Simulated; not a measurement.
# TiO2: the cost of one run

Computed with an electronic-structure code (DFT r2SCAN, scalar-relativistic, plane waves, PAW, unless a step's input says otherwise).

1 further run of the same task is left out (set aside as unsound or not needed).

## Step 1: The starting structure

Symmetry: P4_2/mnm, No. 136, tetragonal system. The conventional cell has a = 4.759 Å, b = 4.759 Å, c = 3.201 Å, α = 90.00°, β = 90.00°, γ = 90.00°. Sn (site symmetry mmm) is surrounded by 6 O at 2.06 to 2.07 Å. Around O (site symmetry m2m) lie 3 Sn at 2.06 to 2.07 Å.

As a file:

```cif
data_structure
_symmetry_space_group_name_H-M 'P 1'
_symmetry_Int_Tables_number 1
_cell_length_a 4.7592
_cell_length_b 4.7592
_cell_length_c 3.2013
_cell_angle_alpha 90.000
_cell_angle_beta 90.000
_cell_angle_gamma 90.000
_cell_volume 72.51
loop_
_atom_site_label
_atom_site_type_symbol
_atom_site_fract_x
_atom_site_fract_y
_atom_site_fract_z
_atom_site_occupancy
Sn1 Sn 0.50000 0.50000 0.50000 1
Sn2 Sn 0.00000 0.00000 0.00000 1
O1 O 0.19406 0.80594 0.50000 1
O2 O 0.80594 0.19406 0.50000 1
O3 O 0.30594 0.30594 0.00000 1
O4 O 0.69406 0.69406 0.00000 1
```

It goes back to an entry of the Materials Project.

It is the result of an earlier relaxation at this level (volume 12.08 Å³/atom; gap on the mesh: 1.77 eV).

(A quick probe on a coarse mesh, which set the mesh and smearing, is not shown.)

## Step 3: A loose first relaxation (TiO2, the other end member)

The input, input.yaml:

```yaml
crystal:
  lattice:
    - [4.9889135668, 0.0, 0.0]
    - [0.0, 4.9889135668, 0.0]
    - [0.0, 0.0, 3.3557861112]
  atoms:
    - { symbol: Ti, position: [0.5, 0.5, 0.5] }
    - { symbol: Ti, position: [0.0, 0.0, 0.0] }
    - { symbol: O, position: [0.1940616415, 0.8059383585, 0.5] }
    - { symbol: O, position: [0.8059383585, 0.1940616415, 0.5] }
    - { symbol: O, position: [0.3059383585, 0.3059383585, 0.0] }
    - { symbol: O, position: [0.6940616415, 0.6940616415, 0.0] }
basis:
  ecutwfc: 500
kpoints:
  mp_grid: { grid: [4, 4, 6] }
hamiltonian:
  xc: r2scan
scf:
  occupations: { method: gaussian, width: 0.1 }
output:
  forces: true
  stress: true
  eigenvalues: true
relax:
  adjacent_minimum: "off"
  f_tol: 0.05
  max_steps: 60
  cell: { stress_tol: 0.5 }
```

Started as:

```
$ dft run input.yaml --threads 2 --pin off --max-ram 5120MiB --backend cpu --events-out ev --progress --plain --runs-dir out
```

Q: Estimate wall time and peak memory on 2 threads of Intel Xeon Platinum 8488C (Sapphire Rapids), shared host.

About 20 s, with a peak of 0.65 GiB.
